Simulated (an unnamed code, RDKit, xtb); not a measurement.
# Si3NH9O3: which of the isomers drawn lies lowest?, part 3 of 3

Which of a sample of isomers of Si3NH9O3 is the most stable in the gas at 298.15 K, and what are its properties? The sample is small against all isomers, and the most stable one of this formula need not be in it.

xtb, the unnamed code and PySCF; isolated molecules.

## Step 6: The relaxed candidates

```
label     spin  r2SCAN-D4/def2-SVP (kcal/mol)  PBE0-D3(BJ)/def2-SVP, relaxed (kcal/mol)     time
c888c  singlet                            2.5                                       0.0  1.8 min
c212d  singlet                            0.0                                       1.3  4.1 min
c375c  singlet                            3.5                                       1.9  3.4 min
c959d  singlet                            1.3                                       2.6     90 s
```

c888c: Bond lengths: N1–Si5 1.748 Å, O2–Si5 1.644 Å, O3–Si5 1.653 Å, O2–Si6 1.668 Å, O3–Si7 1.675 Å, O4–Si7 1.659 Å, N1–H8 1.017 Å, N1–H9 1.017 Å, Si5–H10 1.479 Å, Si6–H11 1.492 Å, Si6–H12 1.490 Å, Si6–H13 1.491 Å, Si7–H14 1.491 Å, Si7–H15 1.484 Å, O4–H16 0.977 Å. Some angles: N1–Si5–O2 105.6°, N1–Si5–O3 105.9°, O2–Si5–O3 112.8°, Si5–O2–Si6 142.0°, Si5–O3–Si7 126.1°, O3–Si7–O4 107.6°, N1–Si5–H10 116.4°, O2–Si5–H10 108.4°, O3–Si5–H10 107.9°, Si5–N1–H8 117.2°.

c212d: Bond lengths: N1–Si5 1.701 Å, O2–Si5 1.648 Å, O3–Si5 1.662 Å, O4–Si5 1.649 Å, O3–Si6 1.665 Å, O4–Si7 1.664 Å, N1–H8 1.012 Å, N1–H9 1.012 Å, O2–H10 0.962 Å, Si6–H11 1.494 Å, Si6–H12 1.494 Å, Si6–H13 1.490 Å, Si7–H14 1.494 Å, Si7–H15 1.489 Å, Si7–H16 1.494 Å. Some angles: N1–Si5–O2 109.6°, N1–Si5–O3 112.9°, N1–Si5–O4 107.8°, O2–Si5–O3 106.7°, O2–Si5–O4 113.6°, O3–Si5–O4 106.2°, Si5–O3–Si6 132.6°, Si5–O4–Si7 135.1°, Si5–N1–H8 120.8°, Si5–N1–H9 119.7°.

c375c: Bond lengths: N1–Si5 1.717 Å, O2–Si5 1.667 Å, O2–Si6 1.645 Å, O3–Si6 1.644 Å, O4–Si6 1.653 Å, O4–Si7 1.654 Å, N1–H8 1.012 Å, N1–H9 1.012 Å, Si5–H10 1.489 Å, Si5–H11 1.487 Å, Si6–H12 1.476 Å, O3–H13 0.962 Å, Si7–H14 1.491 Å, Si7–H15 1.495 Å, Si7–H16 1.494 Å. Some angles: N1–Si5–O2 114.5°, Si5–O2–Si6 141.7°, O2–Si6–O3 110.6°, O2–Si6–O4 108.3°, O3–Si6–O4 110.0°, Si6–O4–Si7 146.3°, N1–Si5–H10 106.7°, N1–Si5–H11 109.5°, O2–Si5–H10 108.3°, O2–Si5–H11 105.5°.

c959d: Bond lengths: N1–Si5 1.713 Å, O2–Si5 1.662 Å, O3–Si5 1.658 Å, O3–Si6 1.653 Å, O4–Si6 1.650 Å, O4–Si7 1.659 Å, N1–H8 1.013 Å, N1–H9 1.013 Å, Si5–H10 1.483 Å, O2–H11 0.964 Å, Si6–H12 1.491 Å, Si6–H13 1.483 Å, Si7–H14 1.491 Å, Si7–H15 1.491 Å, Si7–H16 1.494 Å. Some angles: N1–Si5–O2 110.6°, N1–Si5–O3 104.5°, O2–Si5–O3 111.6°, Si5–O3–Si6 138.6°, O3–Si6–O4 110.7°, Si6–O4–Si7 146.0°, N1–Si5–H10 117.4°, O2–Si5–H10 103.7°, O3–Si5–H10 109.3°, Si5–N1–H8 121.7°.

## Step 7: Are they minima? Harmonic frequencies

The lowest few in one piece go on as finalists. In this search the thermal terms come from GFN2-xTB at its own nearest minimum. The first, c888c:

Contents of start.xyz:

```xyz
16
c888c
N     -2.496445    -2.183422    -0.758565
O      0.000914    -2.299369    -1.784556
O     -0.369318    -2.006095     0.920758
O     -1.256714     0.351467    -0.023980
Si    -0.869724    -2.753473    -0.465972
Si     0.625644    -0.954163    -2.546991
Si    -0.539718    -0.379472     1.281822
H     -3.211154    -2.449304    -0.085005
H     -2.858912    -2.323715    -1.698622
H     -0.707605    -4.211936    -0.280388
H     -0.474441    -0.119864    -3.111348
H      1.486167    -1.444238    -3.660835
H      1.449543    -0.150646    -1.599708
H     -1.365696    -0.291052     2.519759
H      0.788399     0.251120     1.485650
H     -1.955414    -0.218484    -0.401083
```

The run is started by

```
$ xtb start.xyz --gfn 2 --ohess tight
```

The program printed, shortened:

```text
[...]
         ::                     SUMMARY                     ::
         :::::::::::::::::::::::::::::::::::::::::::::::::::::
         :: total energy             -25.198770189944 Eh    ::
         :: gradient norm              0.000165202480 Eh/a0 ::
         :: HOMO-LUMO gap              5.932939828492 eV    ::
         ::.................................................::
         :: SCC energy               -25.396817483399 Eh    ::
         :: -> isotropic ES            0.125564660970 Eh    ::
         :: -> anisotropic ES         -0.003263938191 Eh    ::
         :: -> anisotropic XC         -0.003286872811 Eh    ::
         :: -> dispersion             -0.013451000246 Eh    ::
         :: repulsion energy           0.198047293455 Eh    ::
         :: add. restraining           0.000000000000 Eh    ::
         :: total charge              -0.000000000000 e     ::
         :::::::::::::::::::::::::::::::::::::::::::::::::::::
[...]
          | TOTAL ENERGY              -25.198770189946 Eh   |
          | TOTAL ENTHALPY            -25.087451333371 Eh   |
          | TOTAL FREE ENERGY         -25.139554125441 Eh   |
          | GRADIENT NORM               0.000165165051 Eh/α |
[...]
```

## Step 8: Thermal terms of the finalists

As xtb prints them, at 298.15 K, with its own treatment of low modes:

```
label                     SMILES     spin  lowest mode (cm⁻¹)  zero-point (kcal/mol)  G − E (kcal/mol)
c888c  N[Si@@H](O[SiH3])O[SiH2]O  singlet                  32                   61.4              37.2
c212d   N[Si](O)(O[SiH3])O[SiH3]  singlet                  39                   60.6              35.9
c375c   N[SiH2]O[Si@H](O)O[SiH3]  singlet                 13i                   60.8              35.9
c959d  N[Si@@H](O)O[SiH2]O[SiH3]  singlet                  10                   61.4              36.9
```

c375c keeps an imaginary mode, a small one that points to a nearly free motion; the harmonic terms are rough for it.

## Step 9: The final energy

Each finalist gets a single point at CCSD(T)/def2-SVP + MP2/def2-TZVPP - MP2/def2-SVP.

c888c, CCSD(T)/def2-SVP:

Contents of input.yaml:

```yaml
crystal:
  periodic: [false, false, false]
  atoms:
    - {symbol: N, position_ang: [-2.496445, -2.183422, -0.758565]}
    - {symbol: O, position_ang: [0.000914, -2.299369, -1.784556]}
    - {symbol: O, position_ang: [-0.369318, -2.006095, 0.920758]}
    - {symbol: O, position_ang: [-1.256714, 0.351467, -0.023980]}
    - {symbol: Si, position_ang: [-0.869724, -2.753473, -0.465972]}
    - {symbol: Si, position_ang: [0.625644, -0.954163, -2.546991]}
    - {symbol: Si, position_ang: [-0.539718, -0.379472, 1.281822]}
    - {symbol: H, position_ang: [-3.211154, -2.449304, -0.085005]}
    - {symbol: H, position_ang: [-2.858912, -2.323715, -1.698622]}
    - {symbol: H, position_ang: [-0.707605, -4.211936, -0.280388]}
    - {symbol: H, position_ang: [-0.474441, -0.119864, -3.111348]}
    - {symbol: H, position_ang: [1.486167, -1.444238, -3.660835]}
    - {symbol: H, position_ang: [1.449543, -0.150646, -1.599708]}
    - {symbol: H, position_ang: [-1.365696, -0.291052, 2.519759]}
    - {symbol: H, position_ang: [0.788399, 0.251120, 1.485650]}
    - {symbol: H, position_ang: [-1.955414, -0.218484, -0.401083]}
basis:
  gaussian: {orbitals: def2-SVP}
correlation: {method: ccsd_t, frozen_orbitals: {Si: 5, "N": 1, O: 1, H: 0}}
```

The run is started by

```
$ dft run input.yaml --threads 4 --pin off --max-ram 7830MiB --events-out events.jsonl --progress --plain --runs-dir runs
```

The program printed, shortened:

```text
Warning: RAYON_NUM_THREADS=4 ignored (pool sized by the plan → 4); use --threads N
Functional definition: HF
  name "HF"
[...]
1483 factors; integrals over basis functions are off by at most 1.2e-3 eV
[...]
mean field -31316.21618728 eV, -1150.8497179888 hartree, gradient 2.4e-6 eV, S^2 0.000000; 0 other end points of the search recorded, 0 dependent functions left out
19 core orbitals not correlated: weight in the atoms' cores, before any rotation towards them, 1.000 or more for the frozen orbitals, at most 0.000 for the correlated occupied ones
reference -31316.21618728 eV, -1150.8497179888 hartree; 22, 22 occupied and 114, 114 virtual orbitals, 1483 factors
second order -27.65642918 eV of doubles, -0.00000000 eV of singles
cycle   1  -28.46103286 eV  change   -8.0e-1 eV  update   1.2e-1
[...]
cycle   9  -29.39158945 eV  change   -9.1e-6 eV  update   1.6e-5
perturbative correction -0.68509734 eV, -0.0251768630 hartree
Total energy: -31346.29287408 eV, -1151.9550158418 hartree
```

Run time: 41 s. Hardware: 4 threads of Arm Neoverse V1, shared host; peak memory 1.4 GiB.

## Step 10: c888c at MP2/def2-TZVPP

Edit input.yaml of step 9 so:

```diff
@@ -1 +1,4 @@
+basis:
+  gaussian:
+    orbitals: def2-TZVPP
 crystal:
@@ -19,4 +22,4 @@
     - {symbol: H, position_ang: [-1.955414, -0.218484, -0.401083]}
-basis:
-  gaussian: {orbitals: def2-SVP}
-correlation: {method: ccsd_t, frozen_orbitals: {Si: 5, "N": 1, O: 1, H: 0}}
+correlation:
+  method: mp2
+  frozen_orbitals: {Si: 5, "N": 1, O: 1, H: 0}
```

The run is started by

```
$ dft run input.yaml --threads 4 --pin off --max-ram 7830MiB --events-out events.jsonl --progress --plain --runs-dir runs
```

The program printed, shortened:

```text
Warning: RAYON_NUM_THREADS=4 ignored (pool sized by the plan → 4); use --threads N
Functional definition: HF
  name "HF"
[...]
2206 factors; integrals over basis functions are off by at most 1.1e-3 eV
[...]
mean field -31334.94451512 eV, -1151.5379713424 hartree, gradient 2.3e-6 eV, S^2 0.000000; 0 other end points of the search recorded, 0 dependent functions left out
19 core orbitals not correlated: weight in the atoms' cores, before any rotation towards them, 1.000 or more for the frozen orbitals, at most 0.000 for the correlated occupied ones
reference -31334.94451512 eV, -1151.5379713424 hartree; 22, 22 occupied and 335, 335 virtual orbitals, 2206 factors
second order -35.23881425 eV of doubles, -0.00000000 eV of singles
Total energy: -31370.18332937 eV, -1152.8329738803 hartree
```

Run time: 14 s. Hardware: 4 threads of Arm Neoverse V1, shared host; peak memory 1.5 GiB.

## Step 11: c212d at CCSD(T)/def2-SVP

Contents of input.yaml:

```yaml
crystal:
  periodic: [false, false, false]
  atoms:
    - {symbol: "N", position_ang: [-1.804585, -0.043826, 0.273039]}
    - {symbol: O, position_ang: [-1.749442, 2.431785, -0.892909]}
    - {symbol: O, position_ang: [-0.793132, 0.395425, -2.304000]}
    - {symbol: O, position_ang: [0.583646, 1.149414, -0.170990]}
    - {symbol: Si, position_ang: [-0.947876, 0.997959, -0.763138]}
    - {symbol: Si, position_ang: [-1.074618, -1.109020, -2.959953]}
    - {symbol: Si, position_ang: [2.112179, 1.079406, -0.823775]}
    - {symbol: H, position_ang: [-2.797769, 0.078648, 0.424464]}
    - {symbol: H, position_ang: [-1.338785, -0.444675, 1.077093]}
    - {symbol: H, position_ang: [-1.648487, 2.881351, -1.737163]}
    - {symbol: H, position_ang: [-0.329357, -2.166137, -2.212977]}
    - {symbol: H, position_ang: [-2.532381, -1.433297, -2.942101]}
    - {symbol: H, position_ang: [-0.599042, -1.077597, -4.371950]}
    - {symbol: H, position_ang: [2.288278, 2.127344, -1.873674]}
    - {symbol: H, position_ang: [3.088001, 1.314174, 0.276710]}
    - {symbol: H, position_ang: [2.364750, -0.262232, -1.430566]}
basis:
  gaussian: {orbitals: def2-SVP}
correlation: {method: ccsd_t, frozen_orbitals: {Si: 5, "N": 1, O: 1, H: 0}}
```

The run is started by

```
$ dft run input.yaml --threads 4 --pin off --max-ram 7830MiB --events-out events.jsonl --progress --plain --runs-dir runs
```

The program printed, shortened:

```text
Warning: RAYON_NUM_THREADS=4 ignored (pool sized by the plan → 4); use --threads N
Functional definition: HF
  name "HF"
[...]
1485 factors; integrals over basis functions are off by at most 1.2e-3 eV
[...]
mean field -31316.37643100 eV, -1150.8556068367 hartree, gradient 2.7e-6 eV, S^2 0.000000; 0 other end points of the search recorded, 0 dependent functions left out
19 core orbitals not correlated: weight in the atoms' cores, before any rotation towards them, 1.000 or more for the frozen orbitals, at most 0.000 for the correlated occupied ones
reference -31316.37643100 eV, -1150.8556068367 hartree; 22, 22 occupied and 114, 114 virtual orbitals, 1485 factors
second order -27.44768911 eV of doubles, -0.00000000 eV of singles
cycle   1  -28.31907734 eV  change   -8.7e-1 eV  update   1.2e-1
[...]
cycle   9  -29.22906585 eV  change    7.5e-8 eV  update   1.2e-5
perturbative correction -0.65188942 eV, -0.0239564942 hartree
Total energy: -31346.25738626 eV, -1151.9537116886 hartree
```

Run time: 41 s. Hardware: 4 threads of Arm Neoverse V1, shared host; peak memory 1.4 GiB.

## Step 12: Putting it together

Energies in kcal/mol from c212d; G adds the thermal terms to the CCSD(T)/def2-SVP + MP2/def2-TZVPP - MP2/def2-SVP energy. The columns left of the relaxed level are at the tight-binding geometries.

```
label                     SMILES     spin  GFN2-xTB  HF/STO-3G  r2SCAN-D4/def2-SVP  PBE0-D3(BJ)/def2-SVP  HF/def2-SVP  MP2/def2-SVP  CCSD(T)/def2-SVP + MP2/def2-TZVPP - MP2/def2-SVP    G  share at equilibrium     T1
c212d   N[Si](O)(O[SiH3])O[SiH3]  singlet       0.0        0.0                 0.0                   0.0          0.0           0.0                                               0.0  0.0                70.4 %  0.011
c375c   N[SiH2]O[Si@H](O)O[SiH3]  singlet      -4.8        7.7                 3.5                   0.6          1.3           0.6                                               0.6  0.7                23.3 %  0.012
c888c  N[Si@@H](O[SiH3])O[SiH2]O  singlet      -6.4       11.7                 2.5                  -1.3          3.7          -1.1                                               0.5  1.8                 3.7 %  0.012
c959d  N[Si@@H](O)O[SiH2]O[SiH3]  singlet      -6.5       10.4                 1.3                   1.3          1.6           0.9                                               0.9  1.9                 2.6 %  0.012
```

Lowest found: c212d, `N[Si](O)(O[SiH3])O[SiH3]`, a singlet. Bond lengths: N1–Si5 1.701 Å, O2–Si5 1.648 Å, O3–Si5 1.662 Å, O4–Si5 1.649 Å, O3–Si6 1.665 Å, O4–Si7 1.664 Å, N1–H8 1.012 Å, N1–H9 1.012 Å, O2–H10 0.962 Å, Si6–H11 1.494 Å, Si6–H12 1.494 Å, Si6–H13 1.490 Å, Si7–H14 1.494 Å, Si7–H15 1.489 Å, Si7–H16 1.494 Å. Some angles: N1–Si5–O2 109.6°, N1–Si5–O3 112.9°, N1–Si5–O4 107.8°, O2–Si5–O3 106.7°, O2–Si5–O4 113.6°, O3–Si5–O4 106.2°, Si5–O3–Si6 132.6°, Si5–O4–Si7 135.1°, Si5–N1–H8 120.8°, Si5–N1–H9 119.7°.

```xyz
16

N    -1.8046   -0.0438    0.2730
O    -1.7494    2.4318   -0.8929
O    -0.7931    0.3954   -2.3040
O     0.5836    1.1494   -0.1710
Si   -0.9479    0.9980   -0.7631
Si   -1.0746   -1.1090   -2.9600
Si    2.1122    1.0794   -0.8238
H    -2.7978    0.0786    0.4245
H    -1.3388   -0.4447    1.0771
H    -1.6485    2.8814   -1.7372
H    -0.3294   -2.1661   -2.2130
H    -2.5324   -1.4333   -2.9421
H    -0.5990   -1.0776   -4.3720
H     2.2883    2.1273   -1.8737
H     3.0880    1.3142    0.2767
H     2.3647   -0.2622   -1.4306
```

## Step 13: Outcome

This closing draws on all 3 parts.

| quantity | value |
| --- | --- |
| lowest structure found | N[Si](O)(O[SiH3])O[SiH3], singlet |
| next finalist | N[SiH2]O[Si@H](O)O[SiH3], singlet, 0.7 kcal/mol higher in G |
| share at equilibrium, among the finalists | 70.4 % |
| funnel | 20 starts, 18 minima at GFN2-xTB, 10 screening runs, 4 relaxed, 4 ranked |

**Reading.** `N[Si](O)(O[SiH3])O[SiH3]` comes out lowest. Its margin of 0.7 kcal/mol is inside the likely error of CCSD(T)/def2-SVP + MP2/def2-TZVPP - MP2/def2-SVP with harmonic terms (about 1.5 kcal/mol), so the order of the first two is not settled. HF/STO-3G, r2SCAN-D4/def2-SVP and HF/def2-SVP already put its bonding pattern lowest among the structures in one piece; GFN2-xTB favours the singlet N[Si@@H](O)O[SiH2]O[SiH3]; PBE0-D3(BJ)/def2-SVP and MP2/def2-SVP favour the singlet N[Si@@H](O[SiH3])O[SiH2]O. 8 minima inside the window were never screened. Lowest found is not proven lowest: the search is finite, and each finalist counts with one conformer. Only 5 drawn patterns were tried, so whole families of isomers are missing, and the result ranks this sample alone.
